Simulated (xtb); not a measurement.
**[CH9AsSSi2]+ (SMILES C[S+][SiH]([SiH3])[AsH2]): GFN0-xTB**

What is the energy change on altering one bond length of [CH9AsSSi2]+ at GFN0-xTB? 

Program for the calculation: xtb 6.7.1.

4 further runs of the same task are left out: 4 set aside as unsound or not needed.

**1. Starting point**

The species is [CH9AsSSi2]+ (14 atoms), meant as a doublet with charge +1. As SMILES, `C[S+][SiH]([SiH3])[AsH2]`. The shape comes from GFN2-xTB, which is rough for such elements, and wasn't checked as a minimum. This is one conformer, not always the lowest.

Bond lengths: C1–S2 1.813 Å, S2–Si3 2.162 Å, Si3–Si4 2.474 Å, Si3–As5 2.388 Å, C1–H6 1.086 Å, C1–H7 1.085 Å, C1–H8 1.085 Å, Si3–H9 1.470 Å, Si4–H10 1.462 Å, Si4–H11 1.461 Å, Si4–H12 1.460 Å, As5–H13 1.497 Å, As5–H14 1.499 Å. Some angles: C1–S2–Si3 105.0°, S2–Si3–Si4 104.0°, S2–Si3–As5 108.4°, Si4–Si3–As5 109.0°, S2–C1–H6 106.4°, S2–C1–H7 109.4°, S2–C1–H8 110.1°, S2–Si3–H9 103.4°, Si4–Si3–H9 117.7°, As5–Si3–H9 113.3°.

**2. Energy and forces at GFN0-xTB**

.CHRG

```
1
```

.UHF

```
1
```

mol.xyz

```xyz
14

C     -1.987360     1.697960     1.048900
S     -0.316470     1.046450     1.313450
Si     0.249440     0.171220    -0.580260
Si     0.377540    -2.252970    -0.104690
As     2.425200     0.967940    -1.159890
H     -2.256540     2.228140     1.957490
H     -2.674790     0.873610     0.887600
H     -1.993490     2.378430     0.203770
H     -0.802650     0.632300    -1.496800
H      0.980410    -2.784320    -1.325690
H      1.226300    -2.360550     1.080140
H     -1.003230    -2.677180     0.109780
H      3.051340     0.332310     0.042640
H      2.724300    -0.253360    -1.976440
```

Run with:

```bash
$ xtb mol.xyz --gfn 0 --grad --json > mol.out 2> xtb.err
```

What it wrote:

```text
* xtb version 6.7.1
[...]
          :  # basis functions                  62          :
[...]
          :  # electrons                        31          :
[...]
 Zeroth order Hamiltonian       ...        0 min,  0.001 sec (  9.380%)
[...]
         ::                     SUMMARY                     ::
         :::::::::::::::::::::::::::::::::::::::::::::::::::::
         :: total energy             -14.820185121921 Eh    ::
         :: gradient norm              0.033959425409 Eh/a0 ::
         :: HOMO-LUMO gap              2.620764576186 eV    ::
         ::.................................................::
         :: H0 energy                -16.225919102131 Eh    ::
         :: repulsion energy           0.141200568704 Eh    ::
         :: electrostat energy         1.268794962597 Eh    ::
         :: -> Gsolv                   0.000000000000 Eh    ::
         ::    -> Gsasa                0.000000000000 Eh    ::
         ::    -> Gshift               0.000000000000 Eh    ::
         :: dispersion energy         -0.004261551092 Eh    ::
         :: short-range corr.          0.000000000000 Eh    ::
         :: add. restraining           0.000000000000 Eh    ::
         :: total charge               1.000000000000 e     ::
         :::::::::::::::::::::::::::::::::::::::::::::::::::::
[...]
        16        1.0000           -0.3614160              -9.8346 (HOMO)
        17                         -0.2651047              -7.2139 (LUMO)
[...]
     #   Z          covCN         q      C6AA      α(0)
     1   6 C        3.745    -0.403    32.839     8.272
     2  16 S        1.846    -0.018   139.234    19.895
     3  14 Si       3.563     0.367   143.379    22.240
     4  14 Si       3.614     0.404   141.323    22.023
     5  33 As       2.860    -0.061   238.669    28.072
     6   1 H        0.925     0.230     0.960     1.532
     7   1 H        0.925     0.191     1.144     1.672
     8   1 H        0.925     0.200     1.100     1.640
     9   1 H        0.917    -0.028     3.599     2.967
    10   1 H        0.919    -0.029     3.617     2.974
    11   1 H        0.919    -0.027     3.584     2.961
    12   1 H        0.919    -0.023     3.487     2.920
    13   1 H        0.972     0.100     1.782     2.086
    14   1 H        0.972     0.099     1.794     2.093
[...]
     #   Z sym  total        # sym  WBO       # sym  WBO       # sym  WBO
 ---------------------------------------------------------------------------
     1   6 C    3.960 --     7 H    0.978     8 H    0.977     2 S    0.977
                             6 H    0.974
     2  16 S    2.151 --     3 Si   1.023     1 C    0.977
     3  14 Si   3.563 --     2 S    1.023     5 As   0.909     9 H    0.833
                             4 Si   0.578
     4  14 Si   3.362 --    11 H    0.869    12 H    0.866    10 H    0.866
                             3 Si   0.578     5 As   0.106
     5  33 As   3.036 --    14 H    0.942    13 H    0.942     3 Si   0.909
                             4 Si   0.106
     6   1 H    0.985 --     1 C    0.974
     7   1 H    0.986 --     1 C    0.978
     8   1 H    0.984 --     1 C    0.977
     9   1 H    0.939 --     3 Si   0.833
[...]
          | TOTAL ENERGY              -14.820185121921 Eh   |
          | GRADIENT NORM               0.033959425409 Eh/α |
          | HOMO-LUMO GAP               2.620764576186 eV   |
           -------------------------------------------------
[...]
```

Standard error:

```text
normal termination of xtb
```

It took 0.038 s on 1 thread of Intel Xeon Platinum 8375C at 2.90GHz (Ice Lake), shared host.

**3. The distorted shape at the same level**

in.coord

```
$coord angs
    -1.4613170     1.4674210     1.5071680  C
     0.2095730     0.8159110     1.7717180  S
     0.7754830    -0.0593190    -0.1219920  Si
     0.9035830    -2.4835090     0.3535780  Si
     2.9512430     0.7374010    -0.7016220  As
    -1.7304970     1.9976010     2.4157580  H
    -2.1487470     0.6430710     1.3458680  H
    -1.4674470     2.1478910     0.6620380  H
    -0.8026500     0.6323000    -1.4968000  H
     1.5064530    -3.0148590    -0.8674220  H
     1.7523430    -2.5910890     1.5384080  H
    -0.4771870    -2.9077190     0.5680480  H
     3.5773830     0.1017710     0.5009080  H
     3.2503430    -0.4838990    -1.5181720  H
$end
```

Run with:

```bash
$ xtb -c 1 --uhf 1 --gfn0 --grad -P 1 -- in.coord > in.out
```

What it wrote, shortened:

```text
* xtb version 6.7.1
[...]
[WARNING] Please study the warnings concerning your input carefully
-1- prog_main_parseArguments: The use of '--gfn0' is discouraged, please use '--gfn 0' next time
########################################################################
[...]
          :  # basis functions                  62          :
[...]
          :  # electrons                        31          :
[...]
 Zeroth order Hamiltonian       ...        0 min,  0.001 sec ( 14.190%)
[...]
         ::                     SUMMARY                     ::
         :::::::::::::::::::::::::::::::::::::::::::::::::::::
         :: total energy             -14.774818653098 Eh    ::
         :: gradient norm              0.042618267219 Eh/a0 ::
         :: HOMO-LUMO gap              1.733926610070 eV    ::
         ::.................................................::
         :: H0 energy                -16.167911925351 Eh    ::
         :: repulsion energy           0.131281617531 Eh    ::
         :: electrostat energy         1.266520131694 Eh    ::
         :: -> Gsolv                   0.000000000000 Eh    ::
         ::    -> Gsasa                0.000000000000 Eh    ::
         ::    -> Gshift               0.000000000000 Eh    ::
         :: dispersion energy         -0.004708476973 Eh    ::
         :: short-range corr.          0.000000000000 Eh    ::
         :: add. restraining           0.000000000000 Eh    ::
         :: total charge               1.000000000000 e     ::
         :::::::::::::::::::::::::::::::::::::::::::::::::::::
[...]
        16        1.0000           -0.3642756              -9.9124 (HOMO)
        17                         -0.3005550              -8.1785 (LUMO)
[...]
          | TOTAL ENERGY              -14.774818653098 Eh   |
          | GRADIENT NORM               0.042618267219 Eh/α |
          | HOMO-LUMO GAP               1.733926610070 eV   |
           -------------------------------------------------
[...]
```

Standard error:

```text
normal termination of xtb
```

Wall time 0.038 s (1 thread of Intel Xeon Platinum 8375C at 2.90GHz (Ice Lake), shared host).

**4. Results**

Level: GFN0-xTB.

| quantity | value |
| --- | --- |
| first shape: total energy | -14.82019 Eh |
| first shape: HOMO energy (partly filled) | -9.83 eV |
| first shape: LUMO energy | -7.21 eV |
| first shape: dispersion energy | -11.19 kJ/mol |
| first shape: largest force on an atom | 0.842 eV/Å |
| first shape: mean polarisability (D4 model) | 121.3 bohr³ |
| distorted shape: total energy | -14.77482 Eh |
| distorted shape: HOMO energy (partly filled) | -9.91 eV |
| distorted shape: LUMO energy | -8.18 eV |
| distorted shape: dispersion energy | -12.36 kJ/mol |
| distorted shape: largest force on an atom | 1.175 eV/Å |
| distorted shape: mean polarisability (D4 model) | 132.0 bohr³ |
| energy change with the Si3–H9 bond stretched from 1.470 to 2.204 Å | 1.234 eV |

With the Si3–H9 bond stretched from 1.470 to 2.204 Å the energy rises by 1.23 eV (28 kcal/mol). The first shape isn't relaxed at this level, so the change isn't measured from a minimum. The largest force (first shape) is 0.84 eV/Å: the shape isn't a stationary point for this species at this level.
